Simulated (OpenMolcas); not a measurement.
# F: a chain of runs

Aim: a series of 9 runs (ROHF/cc-pVTZ, CASSCF(7,4)/cc-pVTZ, CASPT2(7,4)/cc-pVTZ, CASPT2[IPEA 0](7,4)/cc-pVTZ, SC-NEVPT2(7,4)/cc-pVTZ, PC-NEVPT2(7,4)/cc-pVTZ, MC-PDFT[tPBE](7,4)/cc-pVTZ, MC-PDFT[ftPBE](7,4)/cc-pVTZ, and more) of F. 

Program for the calculation: OpenMolcas 26.06.

## Step 1: A single-point energy at ROHF/cc-pVTZ (run 1)

step1.input reads:

```
&GATEWAY
BASLIB
$CurrDir
BASISSET
F.cc-pVTZ....
F1 0.000000 0.000000 0.000000 angstrom
End of Basis
&SEWARD
&SCF
UHF
SPIN
2
PRORBITALS
1 1
&RASSCF
FILEORB
$Project.UnaOrb
SPIN
2
NACTEL
1 0 0
INACTIVE
4
RAS2
1
OUTORBITALS
Canonical
ORBLISTING
Few
```

The basis set cc-pVTZ is read from a file made from the Basis Set Exchange's data (not shown).

On the command line:

```console
$ export MOLCAS_MEM=1860
$ pymolcas step1.input > step1.log
```

Log:

```text
--- Start Module: gateway ---

                                              &GATEWAY

                       available to each process: 1.9 GB of memory, 1 thread

 Basis Set     1 Label: F.CC-PVTZ....
 Basis set is read from library:.
 basistype.tbl is not found

++    Symmetry information:
      ---------------------

                    Character Table for C1

                             E
                    a        1  x, y, xy, Rz, z, xz, Ry, yz, Rx, I
--

++    Basis set information:
      ----------------------

      Basis set label: F.CC-PVTZ.........

      Electronic valence basis set:
      ------------------
      Associated Effective Charge   9.000000 au
      Associated Actual Charge      9.000000 au
      Nuclear Model: Point charge

      Shell  nPrim  nBasis  Cartesian Spherical Contaminant
         s      10       4        X
         p       5       3        X
         d       2       2                 X
         f       1       1                 X
--

++    Molecular structure info:
      -------------------------

                    ************************************************
                    **** Cartesian Coordinates / bohr, angstrom ****
                    ************************************************

     Center  Label                x              y              z                     x              y              z
        1      F1               0.000000       0.000000       0.000000              0.000000       0.000000       0.000000
--

            Nuclear Potential Energy              0.00000000 au

--- Stop Module: gateway /rc=_RC_ALL_IS_WELL_ ---

--- Start Module: seward ---

                                              &SEWARD

                       available to each process: 1.9 GB of memory, 1 thread

               SEWARD will generate:
                  Multipole Moment integrals up to order  2
                  Kinetic Energy integrals
                  Nuclear Attraction integrals (point charge)
                  One-Electron Hamiltonian integrals
                  Velocity integrals
                  Orbital angular momentum around (  0.0000   0.0000   0.0000 )
                  Velocity quadrupole around (  0.0000   0.0000   0.0000 )
                  Two-Electron Repulsion integrals

                   Integrals are discarded if absolute value <: 1.00E-14
                   Integral cutoff threshold is set to       <: 1.00E-16

            Nuclear Potential Energy              0.00000000 au

      Basis set specifications :
      Symmetry species         a
      Basis functions           30

--- Stop Module: seward /rc=_RC_ALL_IS_WELL_ ---

--- Start Module: scf ---

                                                &SCF

                       available to each process: 1.9 GB of memory, 1 thread

++    Input section:
      --------------

      Header of the integral files:

      Cartesian coordinates in angstrom:
      -----------------------------------------------------
      No.  Label        X            Y            Z
      -----------------------------------------------------
       1   F1         0.00000000   0.00000000   0.00000000
      -----------------------------------------------------
      Nuclear repulsion energy =    0.00000000
--

++    Orbital specifications:
      -----------------------

      Symmetry species               1
                                     a
      Frozen orbitals                0
      Occupied orbitals alpha        5
      Occupied orbitals beta         4
      Secondary orbitals alpha      25
      Secondary orbitals beta       26
      Deleted orbitals               0
      Total number of orbitals      30
      Number of basis functions     30
--

      Molecular charge                           0.000

++    Optimization specifications:
      ----------------------------

      SCF Algorithm: Conventional USCF
      D(i)-D(i-1) density differences are used
      Number of density matrices in core                 5
      Maximum number of NDDO SCF iterations            400
      Maximum number of HF SCF iterations              400
      Threshold for SCF energy change             1.00E-09
      Threshold for density matrix                1.00E-04
      Threshold for Fock matrix                   1.50E-04
      Threshold for linear dependence             1.00E-09
      Threshold at which DIIS is turned on        1.50E-01
      Maximum depth in the DIIS procedure                5
      Maximum depth in the BFGS Hessian update          30
      Threshold at which QNR/C2DIIS is turned on  7.50E-02
      Threshold for Norm(delta) (QNR/C2DIIS)      1.00E-03
      All orbitals punched on: UHFORB
--

      Input vectors read from INPORB
      Orbital file label: *Guess orbitals

++ Convergence information
                               UHF SCF        iterations: Energy and convergence statistics

[... 12 lines left out ...]
       Convergence after   9 Iterations
[... 3 lines left out ...]
 *                                             SCF/KS-DFT Program, Final results                                             *
 *                                                       Final Results                                                       *
[... 68 lines left out ...]
      Title: Natural orbitals
[... 22 lines left out ...]
      Dipole Moment (debye):
[... 30 lines left out ...]
      Nuclear repulsion energy =    0.00000000
[... 44 lines left out ...]
++    Optimization specifications:
      ----------------------------

      RASSCF algorithm: Conventional
      Maximum number of macro iterations       200
      Maximum number of SX iterations          100
      Threshold for RASSCF energy            1.000E-08
      Threshold for max MO rotation          1.000E-01
      Threshold for max BLB element          1.000E-04
      Level shift parameter                  5.000E-01
      Make Quasi-Newton update
--

      The MO-coefficients are taken from the file:
      step1.UnaOrb
      Title:UHF natural orbitals

      Total molecular charge    0.00

      ************************************************************************************************************************
      *                                            Wave function control section                                             *
      ************************************************************************************************************************

                                         RASSCF iterations: Energy and convergence statistics
                                         ----------------------------------------------------

          iter iter root      energy       change     param      element    value   shift minimum  type update hh:mm:ss
 Nr of preliminary CI iterations:   1
        1   1    7    1   -99.40091622    0.00E+00  -3.01E-03    5  10 1 -4.27E-03*  0.15   0.00    SX    NO    0:00:00
        2   1    7    1   -99.40093380   -1.76E-05* -4.54E-04    3   8 1  1.01E-03*  0.15   0.00    SX    NO    0:00:00
        3   1    6    1   -99.40093511   -1.31E-06*  2.54E-04    5  18 1 -3.78E-04*  0.15   0.00    SX    NO    0:00:00
        4   1    6    1   -99.40093525   -1.43E-07*  4.05E-05    3   8 1  1.28E-04*  0.15   0.00    SX    NO    0:00:00
        5   1    5    1   -99.40093527   -1.63E-08*  3.88E-05    5  18 1 -4.48E-05   0.15   1.16    QN   YES    0:00:00
        6   1    3    1   -99.40093527   -2.16E-09   1.51E-06    5  18 1  2.08E-06   0.15   0.97    QN   YES    0:00:00
      Convergence after  6 iterations
        7   1    3    1   -99.40093527   -5.78E-12   1.51E-06    4  11 1  7.65E-07   0.15   0.97    QN   YES    0:00:00

      ************************************************************************************************************************
                                                      Wave function printout:
                       occupation of active orbitals, and spin coupling of open shells (u,d: Spin up or down)
      ************************************************************************************************************************

      Note: transformation to natural orbitals
      has been made, which may change the order of the CSFs.

      printout of CI-coefficients larger than  0.05 for root  1
      energy=     -99.400935
      conf/sym  1     Coeff  Weight
             1  u   1.00000 1.00000

      Natural orbitals and occupation numbers for root  1
      sym 1:   1.000000

      ************************************************************************************************************************
      *                                                    Final results                                                     *
      ************************************************************************************************************************

++    Final optimization conditions:
      ------------------------------

      Average CI energy                             -99.40093527
      RASSCF energy for state  1                    -99.40093527
      Super-CI energy                                -0.00000000
      RASSCF energy change                           -0.00000000
      Max change in MO coefficients              -2.302E-06
      Max non-diagonal density matrix element     1.508E-06
      Maximum BLB matrix element                  7.650E-07
      (orbital pair   4,  11 in symmetry   1)
      Norm of electronic gradient            1.111E-06
--

      Final state energy(ies):
      ------------------------

::    RASSCF root number  1 Total energy:    -99.40093527

++    Molecular orbitals:
      -------------------

      All orbitals are eigenfunctions of the PT2 Fock matrix

      Molecular orbitals for symmetry species 1: a

      Orbital                 1         2         3         4         5
      Energy           -26.3801   -1.5702   -0.7020   -0.7020   -0.3547

     1 F1     1s         1.0000    0.0000    0.0000   -0.0000   -0.0000
[... 28 lines of this table left out ...]
    30 F1     4f3+      -0.0000   -0.0000   -0.0027    0.0008    0.0000
--

      Von Neumann Entropy (Root   1) =  0.50000

      Mulliken population analysis for root number:  1
      -----------------------------------------------

++    Molecular charges:
      ------------------

      Mulliken charges per centre and basis function type
      ---------------------------------------------------

                F1
      1s       4.0000
      2px      2.0000
      2pz      2.0000
      2py      1.0000
      3d2+     0.0000
      3d1+     0.0000
      3d0      0.0000
      3d1-     0.0000
      3d2-     0.0000
      4f3+     0.0000
      4f2+     0.0000
      4f1+     0.0000
      4f0      0.0000
      4f1-     0.0000
      4f2-     0.0000
      4f3-     0.0000
      Total    9.0000

      N-E     -0.0000

      Total electronic charge=    9.000000

      Total            charge=   -0.000000
--

      Expectation values of various properties for root number:  1
      -----------------------------------------------------------

++    Molecular properties:
      ---------------------

      Charge (e):
                      =   -0.0000
      Dipole Moment (debye):
      Origin of the operator (angstrom)=    0.0000    0.0000    0.0000
                   X= -3.2431E-16               Y=  2.8782E-17               Z=  3.4847E-16           Total=  4.7690E-16
      Quadrupole Moment (debye*angstrom):
      Origin of the operator (angstrom)=    0.0000    0.0000    0.0000
                  XX= -4.8368E+00              XY= -2.9754E-12              XZ=  1.0421E-11              YY= -3.9514E+00
                  YZ= -3.5125E-03              ZZ= -4.8368E+00
      In traceless form (debye*angstrom)
                  XX= -4.4271E-01              XY= -4.4632E-12              XZ=  1.5631E-11              YY=  8.8539E-01
                  YZ= -5.2687E-03              ZZ= -4.4268E-01
--

      Mulliken spin population analysis for root number:  1
      ---------------------------------------------------

++    Molecular charges:
      ------------------

      Mulliken spin population per centre and basis function type
      ---------------------------------------------------

                F1
      1s       0.0000
      2px      0.0000
      2pz      0.0000
      2py      0.9999
      3d2+     0.0000
      3d1+     0.0000
      3d0      0.0000
      3d1-     0.0000
      3d2-     0.0000
      4f3+     0.0000
      4f2+     0.0000
      4f1+     0.0000
      4f0      0.0000
      4f1-     0.0000
      4f2-     0.0000
      4f3-     0.0000
      Total    1.0000

      Total electronic spin=    1.000000
--

      Canonical orbitals are written to the RASORB file
      Natural orbitals for root   1 are written to the RASORB.1 file
      Spin density orbitals for root   1 are written to the SPDORB.1 file

--- Stop Module: rasscf /rc=_RC_ALL_IS_WELL_ ---

.##################.
.# Happy landing! #.
.##################.

    Timing: Wall=2.72 User=2.14 System=0.47
```

Run time: 3 s. Hardware: 1 thread of Intel Xeon Platinum 8259CL at 2.50GHz (Skylake/Cascade Lake), shared host; peak memory 0.37 GiB.

## Step 2: The F atom: a single-point energy at CASSCF(7,4)/cc-pVTZ (run 2)

step2.inp reads:

```
>>> EXPORT MOLCAS_PRINT=2

&GATEWAY
 BASLIB = $CurrDir
 BASISSET
 F.cc-pVTZ....
 F1 0.000000 0.000000 0.000000 angstrom
 End of Basis

&SEWARD

&RASSCF
 FILEORB = $CurrDir/step1.RasOrb
 SPIN = 2
 NACTEL = 7 0 0
 INACTIVE = 1
 RAS2 = 4
 ORBLISTING = Few
 ORBAPPEAR = Compact
```

The basis set cc-pVTZ is read from a file made from the Basis Set Exchange's data (not shown).

Run the same way, it converges to -99.40094 Eh (log not shown).

Run 3 isn't shown in full; the table further down has it.

## Step 3: The F atom: the energy at CASPT2[IPEA 0](7,4)/cc-pVTZ (run 4)

step4.input reads:

```
&GATEWAY
BASLIB=$CurrDir
BASISSET
F.cc-pVTZ....
F1 0.000000 0.000000 0.000000 angstrom
End of Basis
&SEWARD
&RASSCF
FILEORB=$CurrDir/step2.RasOrb
SPIN=2
NACTEL=7 0 0
INACTIVE=1
RAS2=4
ORBLISTING=Few
ORBAPPEAR=Compact
&CASPT2
IPEA=0
IMAGINARY=0.1
FROZEN=1
```

The basis set cc-pVTZ is read from a file made from the Basis Set Exchange's data (not shown).

Run the same way, it converges to -99.61095 Eh (log not shown).

Runs 5 to 8 aren't shown in full; the table further down has their settings and results.

## Step 4: The F atom: the energy at MRCI(7,4)/cc-pVTZ (run 9)

step9.inp reads:

```
&GATEWAY
BASLIB
$CurrDir
BASISSET
F.cc-pVTZ....
F1 0.000000 0.000000 0.000000 angstrom
End of Basis
&SEWARD
&RASSCF
FILEORB
$CurrDir/step2.RasOrb
SPIN
2
NACTEL
7 0 0
INACTIVE
1
RAS2
4
ORBLISTING
Few
ORBAPPEAR
Compact
&MOTRA
LUMORB
FROZEN
1
&GUGA
ELECTRONS
7
SPIN
2
INACTIVE
0
ACTIVE
4
CIALL
1
&MRCI
SDCI
```

The basis set cc-pVTZ is read from a file made from the Basis Set Exchange's data (not shown).

Run the same way, it converges to -99.61239 Eh (log not shown).

## Step 5: All runs side by side

```csv
run,level,active rule,inactive,energy (Eh),dipole moment (D) of the reference,wall time
1,ROHF/cc-pVTZ,–,–,-99.400935,0.00,3 s
2,"CASSCF(7,4)/cc-pVTZ",full valence,1,-99.400935,0.00,2.2 s
3,"CASPT2(7,4)/cc-pVTZ",full valence,1,-99.608579,0.00,2.4 s
4,"CASPT2[IPEA 0](7,4)/cc-pVTZ",full valence,1,-99.610948,0.00,2.4 s
5,"SC-NEVPT2(7,4)/cc-pVTZ",full valence,1,-99.585731,0.00,2.4 s
6,"PC-NEVPT2(7,4)/cc-pVTZ",full valence,1,-99.586100,0.00,2.5 s
7,"MC-PDFT[tPBE](7,4)/cc-pVTZ",full valence,1,-99.646756,0.00,2.5 s
8,"MC-PDFT[ftPBE](7,4)/cc-pVTZ",full valence,1,-99.677642,0.00,2.5 s
9,"MRCI(7,4)/cc-pVTZ",full valence,1,-99.612387,0.00,2.6 s
```

## Step 6: Results

| quantity | value |
| --- | --- |
| F atom, run 9: total energy | -99.61239 Eh |
| F atom, run 9: dipole moment (CASSCF density) | 0.00 D |

**Reading.** Below the ROHF energy at the same shape and in the same basis (cc-pVTZ): CASSCF(7,4) +0.0 mEh; CASPT2(7,4) -207.6 mEh; CASPT2[IPEA 0](7,4) -210.0 mEh; SC-NEVPT2(7,4) -184.8 mEh; PC-NEVPT2(7,4) -185.2 mEh; MRCI(7,4) -211.5 mEh. Active-space methods hold only the correlation inside their space unless a perturbation or CI step follows. All runs together took 23 s, the longest 3 s.
